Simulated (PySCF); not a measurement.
# EsH₂: quartet, from a bent start

Where does quartet EsH₂ go from a bent start, is the end point a minimum, and what are its modes, charges and moments?

The runs use PySCF 2.14.0; PBE0, basis Es Stuttgart RSC 1997 with ECP60, H def2-TZVP, scalar-relativistic core potentials, no spin–orbit coupling, density fitting.

**1. Where the work starts**

3 atoms, charge 0, spin multiplicity 4.

Bond lengths: Es1–H2 1.970 Å, Es1–H3 1.970 Å. Angles: H2–Es1–H3 110.0°.

Z-matrix (Å, degrees; charge 0 multiplicity 4):
```
Es
H  1 1.9699
H  1 1.9699 2 110.00
```

**2. Relaxation: bent start, quartet**

The steps below are one call of a driver around PySCF. For each, scf.py gives the equivalent set-up of the SCF; relaxations use the driver's own optimiser. Before each start the driver seeks the lowest SCF state from one or more starting densities and follows internal instabilities, so scf.py alone need not reach the same state.

The program finds C2v symmetry in the start, which this walk keeps. Threshold on the gradient: 0.0003 Eh/bohr, with a further test on the energy change.

File scf.py:

```python
from pyscf import gto, scf, dft
mol = gto.M(atom='''
Es     0.000000     0.000000    -0.008963
H      1.613700    -0.000000     1.120937
H     -1.613700     0.000000     1.120937''',
    basis={'Es': 'Stuttgart RSC 1997', 'H': 'def2-TZVP'},
    ecp={'Es': 'Stuttgart RSC 1997'},
    charge=0, spin=3)
mf = dft.UKS(mol, xc='PBE0')
mf.grids.atom_grid = (50, 194)
aux = {'Es': 'AutoAux', 'H': 'def2-universal-JKFIT'}  # AutoAux: made from the orbital basis
mf = mf.density_fit(auxbasis=aux)
mf.kernel()
```

Energy and gradient, step by step:

```csv
step,energy (Eh),change (kJ/mol),largest symmetric gradient (Eh/bohr)
0,-784.712932,0.00,0.01133
1,-784.713621,-1.81,0.00492
2,-784.713849,-2.41,0.00091
3,-784.713876,-2.48,0.00025
4,-784.713882,-2.49,0.00013
5,-784.713882,-2.49,0.00002
```

The walk took 15 s on 4 threads, shared host.

End point (C2v, 5 steps, 2.5 kJ/mol gained): Es–H 2.030 Å (×2); H–Es–H 109.0°.

**3. Hessian and properties**

The point is checked on the finer grid, and tightened if its gradient asks for it. The Hessian and the dipole derivatives come from central differences of analytic gradients, with steps of 0.01 bohr.

Changes to scf.py since step 2:

```diff
@@ -3,3 +3,3 @@
-Es     0.000000     0.000000    -0.008963
-H      1.613700    -0.000000     1.120937
-H     -1.613700     0.000000     1.120937''',
+Es    -0.000000    -0.000000    -0.009351
+H      1.652266    -0.000000     1.169495
+H     -1.652266     0.000000     1.169495''',
@@ -10 +10 @@
-mf.grids.atom_grid = (50, 194)
+mf.grids.atom_grid = (75, 302)
```

The driver hands on the density of the step before, so the log starts near convergence.

SCF at the final geometry:

```text
init E= -784.71342510163
[... the frontier-level lines of each cycle are left out ...]
cycle= 1 E= -784.713425101662  delta_E= -3.12e-11  |g|= 2.23e-05  |ddm|= 3e-05
cycle= 2 E= -784.713425101264  delta_E= 3.97e-10  |g|= 6.99e-05  |ddm|= 8.37e-05
cycle= 3 E= -784.713425101808  delta_E= -5.43e-10  |g|= 3.09e-06  |ddm|= 6.37e-05
cycle= 4 E= -784.713425101851  delta_E= -4.35e-11  |g|= 3.03e-06  |ddm|= 8.54e-06
Extra cycle  E= -784.713425101921  delta_E= -6.97e-11  |g|= 3.03e-06  |ddm|= 1.26e-05
converged SCF energy = -784.713425101921  <S^2> = 3.7614915  2S+1 = 4.0057416
```

The whole step took 29 s.

Geometry: C2v; Es–H 2.030 Å (×2); H–Es–H 109.0°.

Harmonic modes (main isotopes):

```
ω (cm⁻¹)  IR (km/mol)
     516         94.7
    1320          707
    1327          313
```

No imaginary mode, so this is a minimum.

Here the density breaks the symmetry of the frame, and no labels are given.

Properties at this point:

* Dipole moment: 5.57 D
* Highest occupied level: -4.91 eV
* Lowest empty level: -1.43 eV
* Rotational constants: 6.066, 3.064, 2.036 cm⁻¹
* Zero-point energy: 18.9 kJ/mol
* Principal polarisabilities: 27.0, 51.1, 71.2 bohr³
* Principal traceless quadrupole moments about the centre of mass: -12.12, 0.35, 11.77 D Å
* Entropy at 298.15 K and 1 bar (electronic part: spin only): 255.1 J/(mol K)
* Heat capacity Cp at 298.15 K: 39.5 J/(mol K)
* Enthalpy at 298.15 K above 0 K: 10.53 kJ/mol
* Rotational symmetry number: 2
* Spin squared ⟨S²⟩: 3.761

Charges (e) and bond orders:

```
atom  Mulliken  Löwdin  polar tensor  spin (Mulliken)  Mayer order to Es1
 Es1      0.76    0.64          1.05             3.02                   –
H2,3     -0.38   -0.32         -0.52            -0.01                0.81
```

Outer orbital energies (eV). α occupied: -7.37, -7.29, -7.12, -6.56, -6.49, -6.48, -6.11, -5.63; empty: -1.43, -0.09, -0.08, -0.01. β occupied: -22.12, -22.11, -6.88, -5.77, -5.22, -5.19, -5.15, -4.91; empty: -1.30, -0.07, -0.05, -0.01.

Mulliken populations on Es1 (outside its core potential): s 4.79, p 12.05, d 10.45, f 10.95.

**4. What came out**

| quantity | value |
| --- | --- |
| minimum | quartet, C2v |
| geometry | Es–H 2.030 Å (×2); H–Es–H 109.0° |
| wavenumbers (cm⁻¹) | 516, 1320, 1327 |
| dipole moment | 5.57 D |
| highest occupied, lowest empty level (either spin) | -4.91, -1.43 eV |
| polar-tensor charge of Es1 | +1.05 e |
| zero-point energy | 18.9 kJ/mol |
| entropy at 298.15 K | 255.1 J/(mol K) |
| ⟨S²⟩ | 3.761 |

The bent start keeps its C2v symmetry and ends in a minimum. In the infrared the band at 1320 cm⁻¹ (stretch) leads. With 5.6 D the molecule is strongly polar. Most of the spin sits on Es1 (Mulliken spin 3.02, against 3 for the whole molecule). Other starts or spin states, not run here, may lie lower. The SCF density has lower symmetry than the nuclear frame. One determinant may miss the lowest occupation of an open d or f shell. A two-component treatment could change these values noticeably.

The search up to here took 92 s.
